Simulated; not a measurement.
# HfPdSe2: a trial structure relaxed

The task: take a trial cell of HfPdSe2 to zero force and stress.

Method: DFT PBE, scalar-relativistic, plane waves, PAW.

## Step 1: The structure to begin with

Symmetry: P4/mmm, No. 123, tetragonal system. The conventional cell has a = 4.098 Å, b = 4.098 Å, c = 5.966 Å, α = 90.00°, β = 90.00°, γ = 90.00°. Hf (site symmetry 4/mmm) has 4 Se at 2.90 Å and 2 Pd at 2.98 Å as nearest neighbours. Pd (site symmetry 4/mmm) is surrounded by 4 Se at 2.90 Å and 2 Hf at 2.98 Å. Around Se (site symmetry 4/mmm) lie 4 Hf at 2.90 Å and 2 Se at 2.98 Å. Around Se (site symmetry 4/mmm) lie 4 Pd at 2.90 Å and 2 Se at 2.98 Å.

As a file:

```cif
data_structure
_symmetry_space_group_name_H-M 'P 1'
_symmetry_Int_Tables_number 1
_cell_length_a 4.0975
_cell_length_b 4.0975
_cell_length_c 5.9662
_cell_angle_alpha 90.000
_cell_angle_beta 90.000
_cell_angle_gamma 90.000
_cell_volume 100.17
loop_
_atom_site_label
_atom_site_type_symbol
_atom_site_fract_x
_atom_site_fract_y
_atom_site_fract_z
_atom_site_occupancy
Hf1 Hf 0.00000 0.00000 0.50000 1
Pd1 Pd 0.00000 0.00000 0.00000 1
Se1 Se 0.50000 0.50000 0.50000 1
Se2 Se 0.50000 0.50000 0.00000 1
```

Recipe of the guess: random cell by space group and Wyckoff sites (P4/mmm, No. 123). Its size is a rough estimate.

## Step 2: Probe: one point on a coarse mesh

Contents of input.yaml:

```yaml
crystal:
  lattice:
    - [4.09750534, 0.0, 0.0]
    - [0.0, 4.09750534, 0.0]
    - [0.0, 0.0, 5.96618827]
  atoms:
    - { symbol: Hf, position: [0.0, 0.0, 0.5] }
    - { symbol: Pd, position: [0.0, 0.0, 0.0] }
    - { symbol: Se, position: [0.5, 0.5, 0.5] }
    - { symbol: Se, position: [0.5, 0.5, 0.0] }
basis:
  ecutwfc: 420
kpoints:
  mp_grid: { grid: [4, 4, 4] }
hamiltonian:
  xc: pbe
scf:
  occupations: { method: gaussian, width: 0.1 }
  lower_state_search: "off"
output:
  forces: true
  stress: true
  eigenvalues: true
```

On the command line:

```console
dft run input.yaml --threads 1 --pin off --max-ram 2560MiB --backend cpu --events-out ev --progress --plain --runs-dir out
```

Standard output (excerpt; [...] marks lines left out):

```text
Warning: RAYON_NUM_THREADS=1 ignored (pool sized by the plan → 1); use --threads N
[...]
Pseudopotentials: kind: paw
Pseudopotential: Hf, paw, valence charge 26, recommended cutoff 420 eV (normal), Hf.paw
Pseudopotential: Pd, paw, valence charge 18, recommended cutoff 420 eV (normal), Pd.paw
Pseudopotential: Se, paw, valence charge 16, recommended cutoff 420 eV (normal), Se.paw
Functional definition: PBE
[...]
Crystal: 4 atoms, lattice volume = 100.170 Å³
Basis set: ecut = 420 eV, 1923 PW (Γ), exchange–correlation on 60×60×80 points (8 copies of the dense FFT grid, shifted against one another)
Bands: 46, of which v1, the nominal top of the filled ones, is band 38 counted from 1 (37 counted from 0)
[...]
SCF converged after 8 iterations
Free energy (F): -33632.563028 eV
[...]
E sigma→0 (E₀):  -33632.552993 eV
Entropy (-TS):   -0.020069 eV (-5.017 meV/atom)
Fermi energy:    11.450333 eV
[...]
--- Forces (eV/Å), atoms counted from 1 ---
  atom   1  Hf    -0.00000000     0.00000000     0.00000000
  atom   2  Pd    -0.00000000     0.00000000     0.00000000
  atom   3  Se     0.00000000     0.00000000     0.00000000
  atom   4  Se     0.00000000    -0.00000000     0.00000000
[...]
--- Stress (GPa, compression-positive) ---
      -13.433139       0.000000       0.000000
        0.000000     -13.433139       0.000000
        0.000000       0.000000      -9.659829
  P = ⅓ Tr σ = -12.1754 GPa (-121.754 kbar)
--- Band table (eV; the first three rows and the last of 18) ---
[...]
```

Run time: 8.3 s. Hardware: 1 thread of Intel Xeon at 2.70GHz, shared host; peak memory 0.43 GiB.

From the probe: pressure -12.2 GPa, largest force 0.00 eV/Å, gap on this mesh none (metal). A guess like this is first relaxed loosely on the coarse mesh.

## Step 3: Spin check on a coarse mesh

input.yaml: that of step 2 with these lines changed.

```diff
@@ -7,3 +7,3 @@
     - { symbol: Hf, position: [0.0, 0.0, 0.5] }
-    - { symbol: Pd, position: [0.0, 0.0, 0.0] }
+    - { symbol: Pd, position: [0.0, 0.0, 0.0], spin: 1.0 }
     - { symbol: Se, position: [0.5, 0.5, 0.5] }
@@ -23 +23,4 @@
   eigenvalues: true
+  populations: true
+magnetization:
+  spin_polarized: true
```

On the command line:

```console
dft run input.yaml --threads 1 --pin off --max-ram 2560MiB --backend cpu --events-out ev --progress --plain --runs-dir out
```

Standard output (excerpt; [...] marks lines left out):

```text
[...]
SCF converged after 20 iterations
Magnetization: 0.0001 μB (38.0000 up, 38.0000 down)
Absolute magnetization: 0.0001 μB (∫|ρ↑−ρ↓|, with the PAW one-centre terms)
Spin contamination: 0.0000 ħ² per cell (⟨S²⟩ above its minimum at these occupations)
[...]
      -13.433012       0.000000       0.000000
        0.000000     -13.433012       0.000000
        0.000000       0.000000      -9.660009
  P = ⅓ Tr σ = -12.1753 GPa (-121.753 kbar)
--- Band table (eV; the first three rows and the last of 36) ---
[...]
--- Löwdin populations: 4 sites ---
  site symbol       q [e]    m [muB]
     0     Hf     25.6159     0.0000
     1     Pd     17.2868     0.0000
     2     Se     16.2150     0.0000
     3     Se     16.5333     0.0001
  spilling = 0.004591 (of n_electrons = 76.000000)
```

Run time: 25 s. Hardware: 1 thread of Intel Xeon at 2.70GHz, shared host; peak memory 0.49 GiB.

By site:

```tsv
atom	Löwdin electrons
Hf1	25.62
Pd2	17.29
Se3	16.21
Se4	16.53
```

The Löwdin counts miss 0.35 of the 76 electrons, which the atomic orbitals do not span, so they are no charges.

The same cell is solved with trial moments on Pd. The largest site moment that stays is 0.00 μB and the cell's total 0.00 μB. The workflow keeps spin only above 0.25 μB on a site, so the next run goes without spin.

[end of part 1 of 3]
